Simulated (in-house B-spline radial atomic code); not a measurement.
# Bi⁴⁺: excited configurations

How much energy does it take to promote electrons of Bi⁴⁺ to other shells? Each configuration is solved by itself and compared with the reference.

Method: scalar-relativistic (spin-free one-electron X2C) M06-2X, spin-polarised, spherical density, exact exchange averaged over the configuration, Fermi nucleus, basis-set limit. Code: in-house B-spline radial atomic code version 1.

## Step 1: Starting point

* element: bismuth (Z = 83)
* charge: +4
* electrons: 79
* configuration: [Xe] 4f14 5d10 6s1
* Hamiltonian: scalar-relativistic (X2C)
* nucleus: Fermi, rms radius 5.521 fm

Outer shells as boxes (Hund's rule):

[Xe] 4f14 5d10 6s1
```
[Xe] core
4f [↑↓][↑↓][↑↓][↑↓][↑↓][↑↓][↑↓]
5d [↑↓][↑↓][↑↓][↑↓][↑↓]
6s [↑ ]
```

Where spins are not typed, each open shell is filled with up spins first.

## Step 2: The base configuration

Input settings:

```ini
Z = 83
electrons = 79.0
configuration = [Xe] 4f14 5d10 6s1
hamiltonian = x2c
method = m062x
spin_polarised = True
nucleus = fermi
rms_radius = 5.5211
mass_number = 209
atomic_mass = 208.980398599
speed_of_light = 137.035999084
exact_exchange = averaged over the configuration
```

On the command line:

```sh
python run_scf.py task.json out
```

task.json lists these runs, among others, and the program works through them in turn.

The program writes no log. Results of the run, from its result record (rounded, main fields):

```text
{
  "status": "converged",
  "warnings": ["restarted with heavier damping", "states collapsed into the nucleus by a negative tau potential were left out of the aufbau"],
  "scf [iteration, energy, orbital gradient]": [
    [1, -21534.4173218, 0.307],
    [2, -21534.4435821, 0.00669],
    [3, -21534.4441218, 0.00405],
    [4, -21534.444319, 0.00246],
    [5, -21534.4443914, 0.00156],
    [6, -21534.4444183, 0.0011],
    [7, -21534.4444285, 0.000816],
    [8, -21534.4444325, 0.000617],
    [9, -21534.4444341, 0.000472],
    [10, -21534.4444348, 0.000364],
    [11, -21534.4444351, 0.000282],
    [12, -21534.4444353, 0.000221],
    [13, -21534.4444354, 0.000181],
    [14, -21534.4444354, 0.000147],
    [15, -21534.4444355, 0.00012],
    [16, -21534.4444355, 9.76e-05],
    [17, -21534.4444356, 0.000121],
    [18, -21534.4444358, 0.000242],
    [19, -21534.4444193, 0.000884],
    [20, -21534.4439819, 0.00432],
    [21, -21534.4439884, 0.00425],
    [22, -21534.4443805, 0.00154],
    [23, -21534.4433422, 0.00765],
    [24, -21534.444431, 0.000414],
    [25, -21534.4444274, 0.000548],
    [26, -21534.4444346, 0.000478],
    [27, -21534.4444356, 0.00052],
    [28, -21534.4444356, 0.000482],
    [29, -21534.4444347, 0.000733],
    [30, -21534.4444361, 0.000461],
    [31, -21534.4426863, 0.011],
    [32, -21534.4444339, 0.000442],
    [33, -21534.4444334, 0.000526],
    [34, -21534.4444356, 0.000224],
    [35, -21534.4444368, 0.000398],
    [36, -21534.4444371, 0.000302],
    [37, -21534.4444373, 0.000205],
    [38, -21534.4444368, 0.000248],
    [39, -21534.4444359, 0.000405],
    [40, -21534.4444256, 0.000976],
    [41, -21534.4444289, 0.000907],
    [42, -21534.4444336, 0.000514],
    [43, -21534.4444329, 0.000374],
    [44, -21534.444429, 0.000946],
    [45, -21534.4444299, 0.000497],
    "... 46 more rows left out ..."
  ],
  "energy [hartree]": {"total": -21534.4444378, "kinetic": 25183.6364135, "nuclear": -54499.2888929, "coulomb": 8186.05976495, "exact_exchange": -214.093568833, "xc": -190.758154594},
  "orbitals [hartree, bohr; first row names the columns]": [
    ["name", "occ", "eps", "<r>", "<r^2>", "<1/r>", "r_max"],
    ["1s up", 1.0, -3333.5845, 0.014919, 0.00031631, 116.01, 0.0086374],
    ["1s down", 1.0, -3333.5807, 0.014919, 0.00031631, 116.01, 0.0086374],
    ["2s up", 1.0, -602.52821, 0.065602, 0.0051636, 27.372, 0.056012],
    ["2s down", 1.0, -602.52474, 0.065603, 0.0051636, 27.372, 0.056012],
    ["2p up", 3.0, -518.85428, 0.05985, 0.0044001, 21.627, 0.046152],
    ["2p down", 3.0, -518.85324, 0.05985, 0.0044001, 21.627, 0.046152],
    ["3s up", 1.0, -147.76674, 0.17119, 0.033673, 9.7761, 0.15872],
    ["3s down", 1.0, -147.76265, 0.1712, 0.033674, 9.7758, 0.15873],
    ["3p up", 3.0, -123.63422, 0.17284, 0.034768, 8.2766, 0.15844],
    ["3p down", 3.0, -123.63249, 0.17284, 0.034768, 8.2766, 0.15844],
    ["3d up", 5.0, -97.965307, 0.15747, 0.029033, 7.6139, 0.12918],
    ["3d down", 5.0, -97.964348, 0.15747, 0.029033, 7.6139, 0.12918],
    ["4s up", 1.0, -35.672293, 0.37766, 0.16123, 4.0908, 0.35664],
    ["4s down", 1.0, -35.666856, 0.37769, 0.16126, 4.0903, 0.35667],
    ["4p up", 3.0, -27.671092, 0.40187, 0.18377, 3.5332, 0.37536],
    ["4p down", 3.0, -27.668822, 0.40184, 0.18374, 3.5335, 0.37535],
    ["4d up", 5.0, -18.124698, 0.42269, 0.20629, 3.1416, 0.38166],
    ["4d down", 5.0, -18.123155, 0.42265, 0.20626, 3.1418, 0.38166],
    ["5s up", 1.0, -7.7774494, 0.83097, 0.77444, 1.6992, 0.77087],
    ["5s down", 1.0, -7.7610543, 0.83154, 0.77531, 1.697, 0.77151],
    ["5p up", 3.0, -5.415684, 0.9455, 1.0085, 1.4274, 0.85643],
    ["5p down", 3.0, -5.4046637, 0.94255, 1.0014, 1.4313, 0.85581],
    ["4f up", 7.0, -7.6755555, 0.44046, 0.23125, 2.7461, 0.34155],
    ["4f down", 7.0, -7.6744115, 0.44044, 0.23122, 2.7462, 0.34154],
    ["5d up", 5.0, -2.6666402, 1.2054, 1.6644, 1.085, 1.0299],
    ["5d down", 5.0, -2.6478884, 1.2015, 1.656, 1.0901, 1.0268],
    ["6s up", 1.0, -1.9800419, 1.9461, 4.2182, 0.67148, 1.784]
  ],
  "sum_r [bohr^k]": {"-1": 684.6327, "1": 38.34092, "2": 35.72805}
}
```

Run time: 6.9 s. Hardware: 1 thread, shared host.

Meta-GGA runs start from a PBE run whose iterations are not counted.

## Step 3: Run with [Xe] 4f13 5d10 6s1 7s1

Settings: those of step 2 with these lines changed.

```diff
@@ -2,3 +2,3 @@
 electrons = 79.0
-configuration = [Xe] 4f14 5d10 6s1
+configuration = [Xe] 4f13 5d10 6s1 7s1
 hamiltonian = x2c
```

Main fields:

```text
{
  "status": "converged",
  "warnings": ["restarted with heavier damping", "states collapsed into the nucleus by a negative tau potential were left out of the aufbau"],
  "scf [iteration, energy, orbital gradient]": [
    [1, -21527.7295594, 0.307],
    [2, -21527.7586639, 0.00825],
    [3, -21527.7590288, 0.00658],
    [4, -21527.7591722, 0.00532],
    [5, -21527.7592299, 0.00434],
    [6, -21527.7592541, 0.00356],
    [7, -21527.7592648, 0.00295],
    [8, -21527.7592699, 0.00245],
    [9, -21527.7592726, 0.00204],
    [10, -21527.7592741, 0.00171],
    [11, -21527.759275, 0.00144],
    [12, -21527.7592756, 0.00121],
    [13, -21527.759276, 0.00102],
    [14, -21527.7592763, 0.000857],
    [15, -21527.7592765, 0.000724],
    [16, -21527.7592766, 0.000612],
    [17, -21527.759277, 0.00014],
    [18, -21527.7592772, 0.000257],
    [19, -21527.7592765, 9.14e-05],
    [20, -21527.7592714, 0.00058],
    [21, -21527.5321712, 0.132],
    [22, -21527.7592644, 0.000834],
    [23, -21527.7592606, 0.000906],
    [24, -21527.759277, 0.000155],
    [25, -21527.7592769, 0.000181],
    [26, -21527.7592768, 0.000139],
    [27, -21527.7592769, 0.000106],
    [28, -21527.7592768, 0.000139],
    [29, -21527.7592767, 0.0002],
    [30, -21527.7592766, 0.000187],
    [31, -21527.7592712, 0.000744],
    [32, -21527.7592767, 0.000134],
    [33, -21527.759277, 0.000242],
    [34, -21527.759277, 0.000216],
    [35, -21527.759277, 0.000242],
    [36, -21527.7592771, 0.000224],
    [37, -21527.7592768, 0.000347],
    [38, -21527.7592767, 0.000346],
    [39, -21527.7592691, 0.000771],
    [40, -21527.7592666, 0.0009],
    [41, -21527.7592758, 0.00032],
    [42, -21527.7592752, 0.000242],
    [43, -21527.7592763, 0.000249],
    [44, -21527.7592763, 0.000224],
    [45, -21527.7592755, 0.000273],
    "... 56 more rows left out ..."
  ],
  "energy [hartree]": {"total": -21527.759279, "kinetic": 25178.7049806, "nuclear": -54419.9395591, "coulomb": 8116.26004089, "exact_exchange": -212.713725903, "xc": -190.071015551},
  "orbitals [hartree, bohr; first row names the columns]": [
    ["name", "occ", "eps", "<r>"],
    ["1s up", 1.0, -3334.5615, 0.014919],
    ["1s down", 1.0, -3334.556, 0.014919],
    ["2s up", 1.0, -603.56745, 0.065606],
    ["2s down", 1.0, -603.56023, 0.065606],
    ["2p up", 3.0, -519.88608, 0.059854],
    ["2p down", 3.0, -519.88252, 0.059854],
    ["3s up", 1.0, -148.90782, 0.1712],
    ["3s down", 1.0, -148.86433, 0.17119],
    ["3p up", 3.0, -124.77334, 0.17285],
    ["3p down", 3.0, -124.72672, 0.17282],
    ["3d up", 5.0, -99.09674, 0.15749],
    ["3d down", 5.0, -99.046808, 0.15744],
    ["4s up", 1.0, -36.698557, 0.37671],
    ["4s down", 1.0, -36.621771, 0.37679],
    ["4p up", 3.0, -28.667874, 0.40043],
    ["4p down", 3.0, -28.59118, 0.40048],
    ["4d up", 5.0, -19.097396, 0.42008],
    ["4d down", 5.0, -19.003415, 0.42027],
    ["5s up", 1.0, -8.3738171, 0.81918],
    ["5s down", 1.0, -8.327624, 0.82083],
    ["5p up", 3.0, -5.9480519, 0.92694],
    ["5p down", 3.0, -5.9152572, 0.92532],
    ["4f up", 7.0, -8.6463663, 0.43343],
    ["4f down", 6.0, -8.586218, 0.43393],
    ["5d up", 5.0, -3.0939784, 1.1541],
    ["5d down", 5.0, -3.0627274, 1.1537],
    ["6s up", 1.0, -2.2182919, 1.8462],
    ["7s up", 1.0, -1.0265485, 3.7126]
  ],
  "sum_r [bohr^k]": {"-1": 683.6804, "1": 40.76495, "2": 48.33199},
  "energy_minus_base [hartree]": 6.68515875
}
```

Wall time 8.1 s (1 thread, shared host).

energy_minus_base is the energy less that of the reference run.

## Step 4: Configuration [Kr] 4d9 4f14 5s2 5p6 5d10 6s1 6d1

Settings: those of step 3 with these lines changed.

```diff
@@ -2,3 +2,3 @@
 electrons = 79.0
-configuration = [Xe] 4f13 5d10 6s1 7s1
+configuration = [Kr] 4d9 4f14 5s2 5p6 5d10 6s1 6d1
 hamiltonian = x2c
```

Main fields:

```text
{
  "status": "converged",
  "warnings": ["restarted with heavier damping", "states collapsed into the nucleus by a negative tau potential were left out of the aufbau"],
  "scf [iteration, energy, orbital gradient]": [
    [1, -21517.3043616, 0.311],
    [2, -21517.3324833, 0.00589],
    [3, -21517.3328307, 0.0038],
    [4, -21517.3329645, 0.00252],
    [5, -21517.3330172, 0.00171],
    [6, -21517.3330389, 0.00128],
    [7, -21517.3330484, 0.00103],
    [8, -21517.3330528, 0.000825],
    [9, -21517.3330551, 0.000662],
    [10, -21517.3330563, 0.000538],
    [11, -21517.3330571, 0.000441],
    [12, -21517.3330576, 0.00036],
    [13, -21517.3330579, 0.000294],
    [14, -21517.3330581, 0.000239],
    [15, -21517.3330582, 0.000194],
    [16, -21517.3330583, 0.000158],
    [17, -21517.3330586, 0.000119],
    [18, -21517.3330587, 0.000246],
    [19, -21517.3330551, 0.000407],
    [20, -21517.3330564, 0.000239],
    [21, -21517.3330512, 0.00042],
    [22, -21517.3330562, 0.000226],
    [23, -21517.3330578, 0.000112],
    [24, -21517.333055, 0.000406],
    [25, -21517.3330538, 0.000499],
    [26, -21517.3322893, 0.00708],
    [27, -21517.3330581, 6.75e-05],
    [28, -21517.3329784, 0.00205],
    [29, -21517.3330584, 0.000138],
    [30, -21517.3330586, 0.000234],
    [31, -21517.3330332, 0.00151],
    [32, -21517.3330579, 0.000393],
    [33, -21517.333057, 0.000328],
    [34, -21517.3330165, 0.00131],
    [35, -21517.3330555, 0.000457],
    [36, -21517.3330554, 0.000533],
    [37, -21517.3330553, 0.00032],
    [38, -21517.3330591, 0.000421],
    [39, -21517.3330592, 0.000397],
    [40, -21517.3330589, 0.000378],
    [41, -21517.3326213, 0.00559],
    [42, -21517.3330583, 0.000499],
    [43, -21517.333059, 0.000129],
    [44, -21517.3330593, 0.000165],
    [45, -21517.3330576, 0.000241],
    "... 67 more rows left out ..."
  ],
  "energy [hartree]": {"total": -21517.3330608, "kinetic": 25167.246855, "nuclear": -54398.4716606, "coulomb": 8116.04758358, "exact_exchange": -212.109793862, "xc": -190.046044866},
  "orbitals [hartree, bohr; first row names the columns]": [
    ["name", "occ", "eps", "<r>"],
    ["1s up", 1.0, -3334.8217, 0.014919],
    ["1s down", 1.0, -3334.8165, 0.014919],
    ["2s up", 1.0, -603.78096, 0.065599],
    ["2s down", 1.0, -603.74263, 0.065599],
    ["2p up", 3.0, -520.11113, 0.059847],
    ["2p down", 3.0, -520.06871, 0.059845],
    ["3s up", 1.0, -148.88307, 0.17115],
    ["3s down", 1.0, -148.8472, 0.17114],
    ["3p up", 3.0, -124.75103, 0.1728],
    ["3p down", 3.0, -124.71757, 0.17277],
    ["3d up", 5.0, -99.106519, 0.15739],
    ["3d down", 5.0, -99.058424, 0.15749],
    ["4s up", 1.0, -36.667597, 0.37673],
    ["4s down", 1.0, -36.536988, 0.3768],
    ["4p up", 3.0, -28.640537, 0.4004],
    ["4p down", 3.0, -28.489613, 0.40055],
    ["4d up", 5.0, -19.072293, 0.41999],
    ["4d down", 4.0, -18.992676, 0.42155],
    ["4f up", 7.0, -8.5976528, 0.43369],
    ["4f down", 7.0, -8.5033554, 0.4342],
    ["5s up", 1.0, -8.3247814, 0.81903],
    ["5s down", 1.0, -8.2779212, 0.82087],
    ["5p up", 3.0, -5.9000681, 0.92587],
    ["5p down", 3.0, -5.8653307, 0.92545],
    ["5d up", 5.0, -3.0442588, 1.1526],
    ["5d down", 5.0, -3.012559, 1.1545],
    ["6s up", 1.0, -2.1600764, 1.8818],
    ["6d up", 1.0, -1.0437951, 3.0552]
  ],
  "sum_r [bohr^k]": {"-1": 683.4217, "1": 40.15727, "2": 43.75526},
  "energy_minus_base [hartree]": 17.111377
}
```

Wall time 8.8 s (1 thread, shared host).

## Step 5: [Kr] 4d9 4f14 5s2 5p6 5d10 6s1 6f1

Settings: those of step 4 with these lines changed.

```diff
@@ -2,3 +2,3 @@
 electrons = 79.0
-configuration = [Kr] 4d9 4f14 5s2 5p6 5d10 6s1 6d1
+configuration = [Kr] 4d9 4f14 5s2 5p6 5d10 6s1 6f1
 hamiltonian = x2c
```

Main fields:

```text
{
  "status": "converged",
  "warnings": ["restarted with heavier damping", "states collapsed into the nucleus by a negative tau potential were left out of the aufbau"],
  "scf [iteration, energy, orbital gradient]": [
    [1, -21516.8699977, 0.311],
    [2, -21516.8971115, 0.0309],
    [3, -21516.887573, 0.0235],
    [4, -21516.8985514, 0.0166],
    [5, -21516.8564773, 0.0345],
    [6, -21516.8879102, 0.0152],
    [7, -21516.8981108, 0.0115],
    [8, -21516.905155, 0.00738],
    [9, -21516.9044836, 0.00525],
    [10, -21516.9051808, 0.00702],
    [11, -21516.9054767, 0.00479],
    [12, -21516.9054037, 0.00326],
    [13, -21516.9057146, 0.00136],
    [14, -21516.9056436, 0.00204],
    [15, -21516.9056947, 0.00222],
    [16, -21516.905668, 0.00172],
    [17, -21516.9056874, 0.00115],
    [18, -21516.9057252, 0.00051],
    [19, -21516.9057325, 0.000534],
    [20, -21516.9057365, 0.000249],
    [21, -21516.9057346, 0.00038],
    [22, -21516.9057373, 0.000377],
    [23, -21516.9057419, 0.000308],
    [24, -21516.9057415, 0.000234],
    [25, -21516.9057415, 0.000283],
    [26, -21516.9057415, 0.000286],
    [27, -21516.9057409, 0.00031],
    [28, -21516.9057424, 0.00027],
    [29, -21516.905743, 0.000251],
    [30, -21516.905743, 0.00023],
    [31, -21516.9057429, 0.000162],
    [32, -21516.9057431, 0.000153],
    [33, -21516.9057413, 0.000316],
    [34, -21516.9057425, 0.000224],
    [35, -21516.9057381, 0.000601],
    [36, -21516.9057418, 0.000366],
    [37, -21516.9057419, 0.00036],
    [38, -21516.9057411, 0.000634],
    [39, -21516.9057422, 0.000302],
    [40, -21516.9057429, 0.000179],
    [41, -21516.9057428, 0.000242],
    [42, -21516.9057432, 0.000186],
    [43, -21516.9057433, 0.000251],
    [44, -21516.9057433, 9.64e-05],
    [45, -21516.9057433, 0.000131],
    "... 21 more rows left out ..."
  ],
  "energy [hartree]": {"total": -21516.9057433, "kinetic": 25166.8015228, "nuclear": -54389.7948937, "coulomb": 8108.25657778, "exact_exchange": -212.103645129, "xc": -190.065305156},
  "orbitals [hartree, bohr; first row names the columns]": [
    ["name", "occ", "eps", "<r>"],
    ["1s up", 1.0, -3334.9267, 0.014919],
    ["1s down", 1.0, -3334.9215, 0.014919],
    ["2s up", 1.0, -603.88494, 0.065599],
    ["2s down", 1.0, -603.84727, 0.065599],
    ["2p up", 3.0, -520.2151, 0.059846],
    ["2p down", 3.0, -520.17354, 0.059845],
    ["3s up", 1.0, -148.98372, 0.17115],
    ["3s down", 1.0, -148.94797, 0.17114],
    ["3p up", 3.0, -124.85174, 0.17279],
    ["3p down", 3.0, -124.81837, 0.17277],
    ["3d up", 5.0, -99.207584, 0.15739],
    ["3d down", 5.0, -99.159752, 0.15749],
    ["4s up", 1.0, -36.767011, 0.37672],
    ["4s down", 1.0, -36.637176, 0.3768],
    ["4p up", 3.0, -28.739713, 0.4004],
    ["4p down", 3.0, -28.589785, 0.40055],
    ["4d up", 5.0, -19.171053, 0.41999],
    ["4d down", 4.0, -19.092843, 0.42154],
    ["4f up", 7.0, -8.6969487, 0.43362],
    ["4f down", 7.0, -8.6030456, 0.43416],
    ["5s up", 1.0, -8.4207359, 0.81902],
    ["5s down", 1.0, -8.3750377, 0.82069],
    ["5p up", 3.0, -5.9954387, 0.9264],
    ["5p down", 3.0, -5.9614302, 0.92517],
    ["5d up", 5.0, -3.1423713, 1.1547],
    ["5d down", 5.0, -3.1066397, 1.1527],
    ["6s up", 1.0, -2.2671352, 1.8679],
    ["6f up", 1.0, -0.61684923, 4.9422]
  ],
  "sum_r [bohr^k]": {"-1": 683.3173, "1": 42.03174, "2": 61.78074},
  "energy_minus_base [hartree]": 17.5386945
}
```

Run time: 11 s. Hardware: 1 thread, shared host.

## Step 6: [Xe] 4f13 5d10 6s2

Settings: those of step 5 with these lines changed.

```diff
@@ -2,3 +2,3 @@
 electrons = 79.0
-configuration = [Kr] 4d9 4f14 5s2 5p6 5d10 6s1 6f1
+configuration = [Xe] 4f13 5d10 6s2
 hamiltonian = x2c
```

Main fields:

```text
{
  "status": "converged",
  "warnings": ["restarted with heavier damping", "states collapsed into the nucleus by a negative tau potential were left out of the aufbau"],
  "scf [iteration, energy, orbital gradient]": [
    [1, -21528.8208972, 0.306],
    [2, -21528.8487917, 0.00566],
    [3, -21528.8491804, 0.00349],
    [4, -21528.8493283, 0.00234],
    [5, -21528.849385, 0.00165],
    [6, -21528.8494071, 0.00118],
    [7, -21528.8494159, 0.000862],
    [8, -21528.8494195, 0.000663],
    [9, -21528.8494211, 0.000535],
    [10, -21528.8494218, 0.000434],
    [11, -21528.8494222, 0.000353],
    [12, -21528.8494224, 0.000288],
    [13, -21528.8494225, 0.000235],
    [14, -21528.8494226, 0.000192],
    [15, -21528.8494226, 0.000158],
    [16, -21528.8494227, 0.000129],
    [17, -21528.8494228, 0.000118],
    [18, -21528.849423, 0.000241],
    [19, -21528.8494133, 0.000692],
    [20, -21528.8494195, 0.000245],
    [21, -21528.8494039, 0.000759],
    [22, -21528.2081646, 0.181],
    [23, -21528.8494214, 0.00019],
    [24, -21528.8494228, 0.000126],
    [25, -21528.8494227, 0.000157],
    [26, -21528.8494227, 0.000145],
    [27, -21528.8494222, 7.17e-05],
    [28, -21528.8494227, 0.000178],
    [29, -21528.8494228, 0.000167],
    [30, -21528.8494227, 0.00019],
    [31, -21528.8494136, 0.00058],
    [32, -21528.8494152, 0.000579],
    [33, -21528.84942, 0.000228],
    [34, -21528.8494229, 0.000203],
    [35, -21528.8494224, 8.13e-05],
    [36, -21528.849421, 0.00027],
    [37, -21528.8494231, 0.000282],
    [38, -21528.8494231, 0.000294],
    [39, -21528.8494231, 0.000279],
    [40, -21528.8494232, 0.000262],
    [41, -21528.8494231, 0.00024],
    [42, -21528.8483867, 0.0113],
    [43, -21528.8494218, 0.000258],
    [44, -21528.8483091, 0.00977],
    [45, -21528.8494227, 0.000213],
    "... 43 more rows left out ..."
  ],
  "energy [hartree]": {"total": -21528.8494249, "kinetic": 25180.2144654, "nuclear": -54439.0398793, "coulomb": 8132.97730446, "exact_exchange": -212.808755967, "xc": -190.192559471},
  "orbitals [hartree, bohr; first row names the columns]": [
    ["name", "occ", "eps", "<r>"],
    ["1s up", 1.0, -3334.3374, 0.014919],
    ["1s down", 1.0, -3334.3374, 0.014919],
    ["2s up", 1.0, -603.34926, 0.065606],
    ["2s down", 1.0, -603.34714, 0.065606],
    ["2p up", 3.0, -519.66866, 0.059854],
    ["2p down", 3.0, -519.66677, 0.059854],
    ["3s up", 1.0, -148.69004, 0.1712],
    ["3s down", 1.0, -148.65249, 0.17118],
    ["3p up", 3.0, -124.55644, 0.17286],
    ["3p down", 3.0, -124.51244, 0.17282],
    ["3d up", 5.0, -98.88032, 0.15749],
    ["3d down", 5.0, -98.831912, 0.15744],
    ["4s up", 1.0, -36.480874, 0.37672],
    ["4s down", 1.0, -36.412114, 0.37677],
    ["4p up", 3.0, -28.451381, 0.40043],
    ["4p down", 3.0, -28.378423, 0.40053],
    ["4d up", 5.0, -18.881286, 0.42009],
    ["4d down", 5.0, -18.790069, 0.42033],
    ["5s up", 1.0, -8.1568163, 0.81971],
    ["5s down", 1.0, -8.1329733, 0.82052],
    ["5p up", 3.0, -5.7345556, 0.92729],
    ["5p down", 3.0, -5.7160637, 0.92862],
    ["4f up", 7.0, -8.4307587, 0.43347],
    ["4f down", 6.0, -8.3726759, 0.43401],
    ["5d up", 5.0, -2.8859255, 1.1598],
    ["5d down", 5.0, -2.8755152, 1.1625],
    ["6s up", 1.0, -2.0455109, 1.9092],
    ["6s down", 1.0, -2.0444609, 1.91]
  ],
  "sum_r [bohr^k]": {"-1": 683.9131, "1": 39.10976, "2": 37.83082},
  "energy_minus_base [hartree]": 5.59501293
}
```

Run time: 7 s. Hardware: 1 thread, shared host.

(Continued in part 2 of 2.)
